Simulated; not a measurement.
# GeIrRu3: what a guessed cell relaxes into

Where does this trial cell of GeIrRu3 go when cell and atoms are let free?

Program: an electronic-structure code. Level of theory: DFT PBE, scalar-relativistic, plane waves, PAW. These are calculated values, not measurements.

**1. The system as given**

The structure is cubic, space group Pm-3m (No. 221). Conventional cell: a = 4.023 Å, b = 4.023 Å, c = 4.023 Å, α = 90.00°, β = 90.00°, γ = 90.00°. Around Ge (site symmetry m-3m) lie 12 Ru at 2.84 Å. Ru (site symmetry 4/mmm) has 2 Ir at 2.01 Å in its first shell of neighbours. Ir (site symmetry m-3m) has 6 Ru at 2.01 Å in its first shell of neighbours.

Structure file:

```
CELL_PARAMETERS angstrom
4.02312 0.00000 0.00000
0.00000 4.02312 0.00000
0.00000 0.00000 4.02312
ATOMIC_POSITIONS crystal
Ge 0.00000 0.00000 0.00000
Ru 0.00000 0.50000 0.50000
Ru 0.50000 0.00000 0.50000
Ru 0.50000 0.50000 0.00000
Ir 0.50000 0.50000 0.50000
```

Recipe of the guess: species swapped into a database cell of CdNi3N (Pm-3m, No. 221), with Ge on the Cd sites, Ru on the Ni sites and Ir on the N sites. The dimensions are guesses.

**2. The guess as it stands, on a coarse mesh**

input.yaml reads:

```yaml
crystal:
  lattice:
    - [4.02312236, 0.0, 0.0]
    - [0.0, 4.02312236, 0.0]
    - [0.0, 0.0, 4.02312236]
  atoms:
    - { symbol: Ge, position: [0.0, 0.0, 0.0] }
    - { symbol: Ru, position: [0.0, 0.5, 0.5] }
    - { symbol: Ru, position: [0.5, 0.0, 0.5] }
    - { symbol: Ru, position: [0.5, 0.5, 0.0] }
    - { symbol: Ir, position: [0.5, 0.5, 0.5] }
basis:
  ecutwfc: 420
kpoints:
  mp_grid: { grid: [4, 4, 4] }
hamiltonian:
  xc: pbe
scf:
  occupations: { method: gaussian, width: 0.1 }
  lower_state_search: "off"
output:
  forces: true
  stress: true
  eigenvalues: true
```

Command:

```sh
$ dft run input.yaml --threads 1 --pin off --max-ram 2560MiB --backend cpu --events-out ev --progress --plain --runs-dir out
```

What it wrote, cut to the lines that bear on the results:

```text
Warning: RAYON_NUM_THREADS=1 ignored (pool sized by the plan → 1); use --threads N
[...]
Pseudopotentials: kind: paw
Pseudopotential: Ge, paw, valence charge 14, recommended cutoff 420 eV (normal), Ge.paw
Pseudopotential: Ru, paw, valence charge 16, recommended cutoff 420 eV (normal), Ru.paw
Pseudopotential: Ir, paw, valence charge 17, recommended cutoff 420 eV (normal), Ir.paw
Functional definition: PBE
[...]
Crystal: 5 atoms, lattice volume = 65.116 Å³
Basis set: ecut = 420 eV, 1309 PW (Γ), exchange–correlation on 54×54×54 points (8 copies of the dense FFT grid, shifted against one another)
Bands: 48, of which v1, the nominal top of the filled ones, is band 40 counted from 1 (39 counted from 0)
Symmetry: 48 space group operations
Space group: Pm-3m (ITA 221), of the structure as read, at distance tolerance 4.0e-5 Å
k-points: 10 of 64
[...]
SCF iter   1: F=—  HF=-33844.785102 eV  |F-HF|=—  |Δ(HF+E_count)|=         —  Δρ=3.37e-2  dr2=9.33e-1  ethr=1.77e-3  ⟨swp⟩=6.0  Hψ=1717  notcnv=0
[...]
SCF iter   8: F=-33844.631986 eV  HF=-33844.631986 eV  |F-HF|=7.20e-9  |Δ(HF+E_count)|=   1.10e-7  Δρ=3.90e-6  dr2=1.33e-8  ethr=1.27e-10  ⟨swp⟩=8.6  Hψ=1973  notcnv=0
[...]
SCF converged after 8 iterations
Free energy (F): -33844.631986 eV
[...]
E sigma→0 (E₀):  -33844.624429 eV
Entropy (-TS):   -0.015115 eV (-3.023 meV/atom)
Fermi energy:    24.409774 eV
[...]
--- Forces (eV/Å), atoms counted from 1 ---
  atom   1  Ge    -0.00000000     0.00000000    -0.00000000
  atom   2  Ru     0.00000000     0.00000000     0.00000000
  atom   3  Ru     0.00000000    -0.00000000    -0.00000000
  atom   4  Ru     0.00000000    -0.00000000    -0.00000000
  atom   5  Ir     0.00000000    -0.00000000     0.00000000
[...]
--- Stress (GPa, compression-positive) ---
      176.468926       0.000000       0.000000
        0.000000     176.468926       0.000000
        0.000000       0.000000     176.468926
  P = ⅓ Tr σ = 176.4689 GPa (1764.689 kbar)
--- Band table (eV; the first three rows and the last of 10) ---
[...]
```

Run time: 0.82 s. Hardware: 1 thread of AMD EPYC 9R45 (Zen 5), shared host; peak memory 0.41 GiB.

The probe gives pressure 176.5 GPa, largest force 0.00 eV/Å, gap on this mesh none (metal). A guess like this is first relaxed loosely on the coarse mesh.

**3. A loose first relaxation**

Changes to input.yaml since step 2:

```diff
@@ -24 +24,6 @@
   eigenvalues: true
+relax:
+  adjacent_minimum: "off"
+  f_tol: 0.04
+  max_steps: 70
+  cell: { stress_tol: 0.4 }
```

Command:

```sh
$ dft run input.yaml --threads 1 --pin off --max-ram 2560MiB --backend cpu --events-out ev --progress --plain --runs-dir out
```

What it wrote:

```text
Warning: RAYON_NUM_THREADS=1 ignored (pool sized by the plan → 1); use --threads N
Engine: dft, x86_64-unknown-linux-gnu
Pseudopotentials: kind: paw
Pseudopotential: Ge, paw, valence charge 14, recommended cutoff 420 eV (normal), Ge.paw
Pseudopotential: Ru, paw, valence charge 16, recommended cutoff 420 eV (normal), Ru.paw
Pseudopotential: Ir, paw, valence charge 17, recommended cutoff 420 eV (normal), Ir.paw
Functional definition: PBE
  parameter kappa = 0.804
  parameter beta = 0.06672455060314922
  exchange = pbe_x(kappa = kappa, mu = beta*pi^2/3)
  correlation = pbe_c(beta = beta)
Crystal: 5 atoms, lattice volume = 65.116 Å³
Basis set: ecut = 420 eV, 1309 PW (Γ), exchange–correlation on 54×54×54 points (8 copies of the dense FFT grid, shifted against one another)
Bands: 48, of which v1, the nominal top of the filled ones, is band 40 counted from 1 (39 counted from 0)
Symmetry: 48 space group operations
Space group: Pm-3m (ITA 221), of the structure as read, at distance tolerance 4.0e-5 Å
k-points: 10 of 64
Non-local potential: Ge, projectors of the file, l = 0: 2, l = 1: 2, l = 2: 3, l = 3: 1
Non-local potential: Ru, projectors of the file, l = 0: 3, l = 1: 2, l = 2: 2, l = 3: 1
Non-local potential: Ir, projectors of the file, l = 0: 3, l = 1: 2, l = 2: 2, l = 3: 1
PAW form: soft (Blöchl's): semilocal exchange-correlation on the pseudo side does not see the compensation charge
PAW one-centre angular grid: Ge, 590 points (default); XC on 64 Gauss nodes
PAW one-centre angular grid: Ru, 590 points (default); XC on 64 Gauss nodes
PAW one-centre angular grid: Ir, 590 points (default); XC on 64 Gauss nodes
Initial density: superposition of atomic densities (neutral atoms: chi_scale 0, normalization atom), corrected by the library's trained network
Initial wavefunctions: pseudopotential atomic-orbital guess
Functional: x = pbe(κ = 0.804, μ = 0.2195149727645171), c = pbe(β = 0.06672455060314922)
SCF iter   1: F=—  HF=-33844.785102 eV  |F-HF|=—  |Δ(HF+E_count)|=         —  Δρ=3.37e-2  dr2=9.33e-1  ethr=1.77e-3  ⟨swp⟩=6.0  Hψ=1717  notcnv=0
preconditioner: auto → Resta (q_TF=auto, 2.818 Å⁻¹)  ε∞=7.6  [insulator: Δε(μ)=0.126 eV  Ē_g=12.252 eV  σ=0.100 eV  W_gap=0.53  n_scr=26 (ndim 8)  ℏωp=31.5 eV  f_vac=0.000  D(μ)=3.88/eV (n_scr^D=32)  ε∞_Penn≈7.6]
SCF iter   2: F=—  HF=-33844.678350 eV  |F-HF|=—  |Δ(HF+E_count)|=   1.07e-1  Δρ=1.55e-2  dr2=1.92e-1  ethr=1.18e-3  ⟨swp⟩=1.8  Hψ=603  notcnv=0  defer=6
preconditioner: auto → Kerker (q_TF=auto, 2.818 Å⁻¹)  [metal: Δε(μ)=0.079 eV  Ē_g=12.238 eV  σ=0.100 eV  W_gap=0.38  n_scr=26 (ndim 8)  ℏωp=31.5 eV  f_vac=0.000  D(μ)=3.42/eV (n_scr^D=26)]
SCF iter   3: F=—  HF=-33844.632650 eV  |F-HF|=—  |Δ(HF+E_count)|=   4.57e-2  Δρ=2.88e-3  dr2=4.47e-3  ethr=2.43e-4  ⟨swp⟩=2.0  Hψ=692  notcnv=0  defer=10
SCF iter   4: F=—  HF=-33844.631990 eV  |F-HF|=—  |Δ(HF+E_count)|=   6.60e-4  Δρ=6.97e-4  dr2=3.82e-4  ethr=5.66e-6  ⟨swp⟩=2.2  Hψ=669  notcnv=0  defer=11
SCF iter   5: F=—  HF=-33844.631908 eV  |F-HF|=—  |Δ(HF+E_count)|=   8.21e-5  Δρ=2.83e-4  dr2=5.38e-5  ethr=4.84e-7  ⟨swp⟩=2.0  Hψ=706  notcnv=0  defer=11
SCF iter   6: F=—  HF=-33844.631989 eV  |F-HF|=—  |Δ(HF+E_count)|=   8.13e-5  Δρ=1.39e-4  dr2=1.88e-5  ethr=6.81e-8  ⟨swp⟩=2.0  Hψ=648  notcnv=0  defer=11
SCF iter   7: F=—  HF=-33844.631986 eV  |F-HF|=—  |Δ(HF+E_count)|=   3.46e-6  Δρ=2.69e-5  dr2=7.16e-7  ethr=2.38e-8  ⟨swp⟩=2.3  Hψ=695  notcnv=0  defer=11
SCF iter   8: F=-33844.631986 eV  HF=-33844.631986 eV  |F-HF|=7.20e-9  |Δ(HF+E_count)|=   1.10e-7  Δρ=3.90e-6  dr2=1.33e-8  ethr=1.27e-10  ⟨swp⟩=8.6  Hψ=1973  notcnv=0
SCF 1 converged in 8 iterations: F = -33844.631986 eV  dr2 = 1.33e-8
relax step   1: F+E_penalty+E_count = -33844.63198583 eV  Δ(F+E_penalty+E_count) = +0.000e0 eV  max|allowed force component| = 6.952e-29 eV/Å  Δτ_max = 0.0000 Å  P = +176.469 GPa  Ω = 65.116 Å³  (8 SCF iters, dr2 threshold 1.00e-7 eV, accepted)
Crystal: 5 atoms, lattice volume = 75.111 Å³
Basis set: ecut = 420 eV, 1419 PW (Γ), exchange–correlation on 54×54×54 points (8 copies of the dense FFT grid, shifted against one another)
Initial density: handed on by an earlier stage of this run
Initial wavefunctions: those handed on with the density
iter 1 solved again at ethr=2.60e-4 eV; its pass at ethr=3.10e-3 eV (dr2=2.05e-1 eV) is discarded
SCF iter   1: F=—  HF=-33852.563087 eV  |F-HF|=—  |Δ(HF+E_count)|=         —  Δρ=1.44e-2  dr2=2.05e-1  ethr=2.60e-4  ⟨swp⟩=1.0  Hψ=2434  notcnv=0
preconditioner: auto → Kerker (q_TF=auto, 2.751 Å⁻¹)  [metal: Δε(μ)=0.004 eV  Ē_g=11.198 eV  σ=0.100 eV  W_gap=0.02  n_scr=26 (ndim 8)  ℏωp=29.4 eV  f_vac=0.000  D(μ)=5.12/eV (n_scr^D=56)]
SCF iter   2: F=—  HF=-33852.545304 eV  |F-HF|=—  |Δ(HF+E_count)|=   1.78e-2  Δρ=6.96e-3  dr2=5.74e-2  ethr=2.59e-4  ⟨swp⟩=1.0  Hψ=480  notcnv=0
SCF iter   3: F=—  HF=-33852.536932 eV  |F-HF|=—  |Δ(HF+E_count)|=   8.37e-3  Δρ=1.32e-3  dr2=1.50e-3  ethr=7.26e-5  ⟨swp⟩=2.0  Hψ=603  notcnv=0
SCF iter   4: F=—  HF=-33852.536709 eV  |F-HF|=—  |Δ(HF+E_count)|=   2.23e-4  Δρ=3.44e-4  dr2=6.63e-5  ethr=1.90e-6  ⟨swp⟩=2.3  Hψ=783  notcnv=0
SCF iter   5: F=—  HF=-33852.537154 eV  |F-HF|=—  |Δ(HF+E_count)|=   4.45e-4  Δρ=1.32e-4  dr2=1.38e-5  ethr=8.39e-8  ⟨swp⟩=2.0  Hψ=703  notcnv=0
SCF iter   6: F=—  HF=-33852.537152 eV  |F-HF|=—  |Δ(HF+E_count)|=   2.51e-6  Δρ=5.77e-5  dr2=2.80e-6  ethr=1.75e-8  ⟨swp⟩=2.0  Hψ=604  notcnv=0
SCF iter   7: F=-33852.537152 eV  HF=-33852.537152 eV  |F-HF|=7.25e-9  |Δ(HF+E_count)|=   6.16e-8  Δρ=1.32e-5  dr2=1.36e-7  ethr=6.33e-10  ⟨swp⟩=3.3  Hψ=1848  notcnv=0
SCF 2 converged in 7 iterations: F = -33852.537152 eV  dr2 = 1.36e-7
relax step   2: F+E_penalty+E_count = -33852.53715192 eV  Δ(F+E_penalty+E_count) = -7.905e0 eV  max|allowed force component| = 1.211e-29 eV/Å  Δτ_max = 0.0000 Å  P = +86.643 GPa  Ω = 75.111 Å³  energy of the carried Pulay correction = -8.278e-3 eV  (7 SCF iters, dr2 threshold 5.00e-7 eV, accepted)
Crystal: 5 atoms, lattice volume = 86.080 Å³
Basis set: ecut = 420 eV, 1743 PW (Γ), exchange–correlation on 54×54×54 points (8 copies of the dense FFT grid, shifted against one another)
iter 1 solved again at ethr=2.52e-4 eV; its pass at ethr=3.10e-3 eV (dr2=1.99e-1 eV) is discarded
SCF iter   1: F=—  HF=-33856.481735 eV  |F-HF|=—  |Δ(HF+E_count)|=         —  Δρ=1.29e-2  dr2=1.96e-1  ethr=2.52e-4  ⟨swp⟩=2.0  Hψ=2055  notcnv=0
preconditioner: auto → Kerker (q_TF=auto, 2.690 Å⁻¹)  [metal: Δε(μ)=0.026 eV  Ē_g=10.329 eV  σ=0.100 eV  W_gap=0.15  n_scr=26 (ndim 8)  ℏωp=27.4 eV  f_vac=0.000  D(μ)=4.29/eV (n_scr^D=32)]
SCF iter   2: F=—  HF=-33856.466162 eV  |F-HF|=—  |Δ(HF+E_count)|=   1.56e-2  Δρ=6.21e-3  dr2=5.21e-2  ethr=2.49e-4  ⟨swp⟩=1.0  Hψ=480  notcnv=0
SCF iter   3: F=—  HF=-33856.460319 eV  |F-HF|=—  |Δ(HF+E_count)|=   5.84e-3  Δρ=1.20e-3  dr2=1.01e-3  ethr=6.59e-5  ⟨swp⟩=2.0  Hψ=531  notcnv=0
SCF iter   4: F=—  HF=-33856.460260 eV  |F-HF|=—  |Δ(HF+E_count)|=   5.85e-5  Δρ=1.85e-4  dr2=3.26e-5  ethr=1.27e-6  ⟨swp⟩=2.0  Hψ=715  notcnv=0
SCF iter   5: F=—  HF=-33856.461170 eV  |F-HF|=—  |Δ(HF+E_count)|=   9.09e-4  Δρ=1.05e-4  dr2=8.54e-6  ethr=4.12e-8  ⟨swp⟩=2.0  Hψ=824  notcnv=0
SCF iter   6: F=—  HF=-33856.461162 eV  |F-HF|=—  |Δ(HF+E_count)|=   8.05e-6  Δρ=4.18e-5  dr2=1.89e-6  ethr=1.08e-8  ⟨swp⟩=2.0  Hψ=642  notcnv=0
SCF iter   7: F=-33856.461162 eV  HF=-33856.461162 eV  |F-HF|=1.89e-8  |Δ(HF+E_count)|=   4.64e-8  Δρ=1.08e-5  dr2=1.13e-7  ethr=6.33e-10  ⟨swp⟩=5.5  Hψ=1751  notcnv=0
SCF 3 converged in 7 iterations: F = -33856.461162 eV  dr2 = 1.13e-7
relax step   3: F+E_penalty+E_count = -33856.46116187 eV  Δ(F+E_penalty+E_count) = -3.924e0 eV  max|allowed force component| = 9.387e-30 eV/Å  Δτ_max = 0.0000 Å  P = +33.643 GPa  Ω = 86.080 Å³  energy of the carried Pulay correction = -1.612e-2 eV  (7 SCF iters, dr2 threshold 5.00e-7 eV, accepted)
[... 12 lines left out ...]
relax step   4: F+E_penalty+E_count = -33857.62697543 eV  Δ(F+E_penalty+E_count) = -1.166e0 eV  max|allowed force component| = 7.235e-29 eV/Å  Δτ_max = 0.0000 Å  P = -0.280 GPa  Ω = 98.389 Å³  energy of the carried Pulay correction = -2.368e-2 eV  (7 SCF iters, dr2 threshold 5.00e-7 eV, accepted)
[... 13 lines left out ...]
relax step   5: F+E_penalty+E_count = -33857.94059747 eV  Δ(F+E_penalty+E_count) = -3.136e-1 eV  max|allowed force component| = 6.774e-29 eV/Å  Δτ_max = 0.0000 Å  P = +5.457 GPa  Ω = 98.389 Å³  stress off target by 5.46e0 GPa  SCF on the basis re-selected at this cell (its energy is not comparable with the rows above)  (8 SCF iters)
[... 12 lines left out ...]
relax step   6: F+E_penalty+E_count = -33857.99794608 eV  Δ(F+E_penalty+E_count) = -5.735e-2 eV  max|allowed force component| = 5.995e-29 eV/Å  Δτ_max = 0.0000 Å  P = +0.919 GPa  Ω = 101.396 Å³  energy of the carried Pulay correction = -1.232e-3 eV  (6 SCF iters, dr2 threshold 5.00e-7 eV, accepted)
[... 12 lines left out ...]
relax step   7: F+E_penalty+E_count = -33857.99954179 eV  Δ(F+E_penalty+E_count) = -1.596e-3 eV  max|allowed force component| = 1.630e-29 eV/Å  Δτ_max = 0.0000 Å  P = -0.004 GPa  Ω = 102.079 Å³  energy of the carried Pulay correction = -1.570e-3 eV  (6 SCF iters, dr2 threshold 5.00e-7 eV, accepted)
iter 1 solved again at ethr=2.29e-7 eV; its pass at ethr=3.10e-3 eV (dr2=1.81e-4 eV) is discarded
SCF iter   1: F=—  HF=-33857.999409 eV  |F-HF|=—  |Δ(HF+E_count)|=         —  Δρ=4.16e-4  dr2=4.62e-6  ethr=2.29e-7  ⟨swp⟩=3.0  Hψ=2910  notcnv=0
preconditioner: auto → Resta (q_TF=auto, 2.614 Å⁻¹)  ε∞=8.1  [insulator: Δε(μ)=0.153 eV  Ē_g=9.453 eV  σ=0.100 eV  W_gap=0.55  n_scr=26 (ndim 8)  ℏωp=25.2 eV  f_vac=0.000  D(μ)=5.40/eV (n_scr^D=56)  ε∞_Penn≈8.1]
SCF iter   2: F=—  HF=-33858.000407 eV  |F-HF|=—  |Δ(HF+E_count)|=   9.98e-4  Δρ=2.11e-4  dr2=1.17e-6  ethr=5.85e-9  ⟨swp⟩=2.5  Hψ=755  notcnv=0
SCF iter   3: F=—  HF=-33858.000686 eV  |F-HF|=—  |Δ(HF+E_count)|=   2.79e-4  Δρ=9.83e-6  dr2=1.63e-8  ethr=1.48e-9  ⟨swp⟩=2.5  Hψ=753  notcnv=0
iter 4 did not close the SCF: its close was put off for the readings that it lacked (scf_convergence_deferred on its scf_iter line)
SCF iter   4: F=-33858.000686 eV  HF=-33858.000686 eV  |F-HF|=2.76e-9  |Δ(HF+E_count)|=   4.65e-7  Δρ=1.87e-6  dr2=1.71e-9  ethr=2.06e-11  ⟨swp⟩=2.0  Hψ=722  notcnv=0
iter 5 did not close the SCF: its close was put off for the readings that it lacked (scf_convergence_deferred on its scf_iter line)
SCF iter   5: F=-33858.000686 eV  HF=-33858.000686 eV  |F-HF|=2.18e-11  |Δ(HF+E_count)|=   3.33e-9  Δρ=5.15e-7  dr2=2.09e-10  ethr=2.17e-12  ⟨swp⟩=2.2  Hψ=726  notcnv=0
SCF iter   6: F=-33858.000686 eV  HF=-33858.000686 eV  |F-HF|=1.46e-11  |Δ(HF+E_count)|=  2.18e-11  Δρ=2.01e-7  dr2=4.99e-11  ethr=1.00e-12  ⟨swp⟩=2.0  Hψ=1376  notcnv=0
SCF 8 converged in 6 iterations: F = -33858.000686 eV  dr2 = 4.99e-11
relax step   8: F+E_penalty+E_count = -33858.00068646 eV  Δ(F+E_penalty+E_count) = -1.145e-3 eV  max|allowed force component| = 2.485e-29 eV/Å  Δτ_max = 0.0000 Å  P = -0.040 GPa  Ω = 102.079 Å³  stress off target by 3.98e-2 GPa  SCF on the basis re-selected at this cell (its energy is not comparable with the rows above)  (6 SCF iters)
basis re-selected at this cell: Δ(F+E_penalty+E_count) = -1.145e-3 eV, ΔP = -0.035 GPa vs the last step (what re-selecting the basis moved, of the pressure what is left beyond the Pulay correction that the steps carried, after the strain that the cell walked since its last selection, with what the two solves' SCF thresholds leave and, on support functions, any second-order correction that the steps lacked; it is no measure of the basis error at this ecutwfc). This SCF's stress stands 3.98e-2 GPa from its target on what of the cell is left free (relax.cell.stress_tol is 4.00e-1 GPa) and its largest allowed force component is 2.48e-29 eV/Å (relax.f_tol is 4.00e-2 eV/Å): within both
SCF converged after 6 iterations
Free energy (F): -33858.000686 eV
Harris-Foulkes:  -33858.000686 eV  (|F-HF|=1.46e-11)
Internal energy: -33857.973690 eV  (E = F + TS)
E sigma→0 (E₀):  -33857.987188 eV
Entropy (-TS):   -0.026996 eV (-5.399 meV/atom)
Fermi energy:    13.827706 eV
--- Per-component energies (eV) ---
  E_band       = -962.698540
  E_kinetic    = 2271.206557
  E_local      = -9987.726484  (includes V_loc(G=0)·N_el)
  E_nonlocal   = 1530.366129
  E_hartree    = 3751.287412
  E_xc         = -905.515323
  E_vxc        = -1068.930882  (∫ρ·V_xc dr)
  E_paw        = -21626.938379  (= ΣΔE_a)
  E_vpaw       = -1210.188925  (= ΣTr[D̂ρ^β])
  E_aug_tail   = -0.000059  (compensation charges beyond the density's cutoff)
  E_ewald      = -8890.653544
  E_smearing   = -0.026996  (= −TS)
  E_closure    = 0.000000  (closes the sum)
  Σ components = -33858.000686   (vs F -33858.000686, Δ=0.00e0)
--- Forces (eV/Å), atoms counted from 1 ---
  atom   1  Ge     0.00000000    -0.00000000     0.00000000
  atom   2  Ru    -0.00000000     0.00000000    -0.00000000
  atom   3  Ru    -0.00000000     0.00000000     0.00000000
  atom   4  Ru     0.00000000    -0.00000000     0.00000000
  atom   5  Ir     0.00000000    -0.00000000    -0.00000000
  max |Σ_I F_I| component: 2.30e-29 eV/Å
--- Stress (GPa, compression-positive) ---
       -0.039794       0.000000      -0.000000
        0.000000      -0.039794      -0.000000
       -0.000000      -0.000000      -0.039794
  P = ⅓ Tr σ = -0.0398 GPa (-0.398 kbar)
--- Band table (eV; the first three rows and the last of 10) ---
  k-point 0: bands = ["-79.8033", "-58.5756", "-58.5671", "-58.5671", "-36.8323", "-36.8323", "-36.8323", "-29.0260", "-29.0260", "-29.0260", "-28.3421", "-28.3421", "-28.3421", "-28.3350", "-28.3350", "-28.3350", "-10.9742", "-10.9742", "-10.9740", "-10.9740", "-10.9740", "5.0381", "6.9399", "6.9399", "7.2163", "7.5427", "7.5427", "7.5427", "11.5268", "11.5268", "13.0134", "13.0134", "13.0134", "13.2591", "13.2591", "13.2591", "13.2951", "13.6873", "13.6873", "13.6873", "14.1832", "15.1105", "15.1105", "15.1105", "15.8609", "15.8609", "18.4509", "18.4509"]
  k-point 1: bands = ["-79.8033", "-58.5750", "-58.5692", "-58.5671", "-36.8320", "-36.8320", "-36.7916", "-29.1015", "-29.0259", "-29.0259", "-28.3427", "-28.3419", "-28.3419", "-28.3367", "-28.3367", "-28.3352", "-10.9741", "-10.9740", "-10.9740", "-10.9740", "-10.9738", "5.3809", "6.9523", "6.9895", "7.5705", "7.8659", "7.8659", "8.0153", "10.8333", "11.8436", "12.1818", "12.1818", "12.3567", "12.8511", "12.8511", "12.9211", "13.6878", "13.8905", "14.2415", "14.6554", "14.6554", "14.8543", "14.8543", "15.0596", "15.1133", "15.7941", "17.7020", "18.4602"]
  k-point 2: bands = ["-79.8032", "-58.5730", "-58.5727", "-58.5670", "-36.8316", "-36.8316", "-36.7503", "-29.1774", "-29.0257", "-29.0257", "-28.3433", "-28.3416", "-28.3416", "-28.3385", "-28.3385", "-28.3355", "-10.9740", "-10.9740", "-10.9740", "-10.9740", "-10.9734", "5.8887", "6.6913", "6.9645", "7.5990", "8.2856", "8.2856", "9.5243", "10.7972", "11.6160", "11.6160", "11.6307", "12.3327", "12.3327", "12.3557", "12.8296", "13.2149", "13.3837", "13.6883", "13.8992", "14.5252", "14.5252", "15.1161", "15.7353", "16.0425", "16.0425", "17.5271", "17.5271"]
  k-point 9: bands = ["-79.8029", "-58.5730", "-58.5730", "-58.5730", "-36.7490", "-36.7490", "-36.7490", "-29.2303", "-29.1508", "-29.1508", "-28.3774", "-28.3774", "-28.3774", "-28.3065", "-28.3065", "-28.3065", "-10.9743", "-10.9743", "-10.9743", "-10.9731", "-10.9731", "6.1921", "9.3912", "9.3912", "9.3912", "10.0820", "10.0820", "10.0820", "10.1322", "10.1322", "10.9352", "11.9424", "11.9424", "11.9424", "12.0578", "12.0578", "12.0578", "13.0655", "13.0655", "13.0655", "13.1247", "13.4564", "13.4564", "13.8408", "13.8408", "13.8408", "16.3496", "16.3496"]
--- Relaxed structure (6 steps of the walk, 6 accepted, 2 SCFs on fresh bases) ---
  F+E_penalty+E_count = -33858.00068646 eV   max|allowed force component| = 2.485e-29 eV/Å   (the final SCF, on the basis selected at the relaxed cell)
  cell:  # Å, volume = 102.0788 Å³
    - [4.6735309322099114, -1.3812528819902202e-33, -1.2518544638517035e-33]
    - [-1.3812528819902202e-33, 4.673530932209912, 0.0]
    - [-2.2469182684517757e-34, 0.0, 4.6735309322099114]
  atoms:
    - { symbol: Ge, position: [-1.7116562767664055e-35, 9.349906828732984e-37, -1.8699813671114506e-38] }
    - { symbol: Ru, position: [6.382869728398884e-36, 0.5, 0.5] }
    - { symbol: Ru, position: [0.5, -1.3401533121001573e-36, 0.5] }
    - { symbol: Ru, position: [0.5, 0.5, -1.869981364933184e-38] }
    - { symbol: Ir, position: [0.5, 0.5, 0.5] }
```

Wall time 6.9 s (1 thread of AMD EPYC 9R45 (Zen 5), shared host); peak memory 0.47 GiB.

The steps of the relaxation:

```csv
step,E - E(step 1) (eV/cell),largest force component (eV/Å),pressure (GPa),volume (Å³)
1,0.0000,0.0000,176.47,65.12
2,-7.9052,0.0000,86.64,75.11
3,-11.8292,0.0000,33.64,86.08
4,-12.9950,0.0000,-0.28,98.39
5,-13.3086,0.0000,5.46,98.39
6,-13.3660,0.0000,0.92,101.40
7,-13.3676,0.0000,0.00,102.08
8,-13.3687,0.0000,-0.04,102.08
```

Step 1 is the start. Steps 5, 8 each repeat the geometry before them on a plane-wave basis chosen anew, so the energy can jump there without any move.

|  | before | after | change |
| --- | --- | --- | --- |
| a (Å) | 4.023 | 4.674 | +16.2 % |
| b (Å) | 4.023 | 4.674 | +16.2 % |
| c (Å) | 4.023 | 4.674 | +16.2 % |
| volume (Å³/atom) | 13.02 | 20.42 | +56.8 % |
| shortest distance (Å) | 2.012 | 2.337 | +16.2 % |
| space group (0.01 Å) | Pm-3m | Pm-3m | same |

The run keeps the 48 symmetry operations of the start, so it could not have lowered the symmetry.

(Continued in part 2 of 2.)
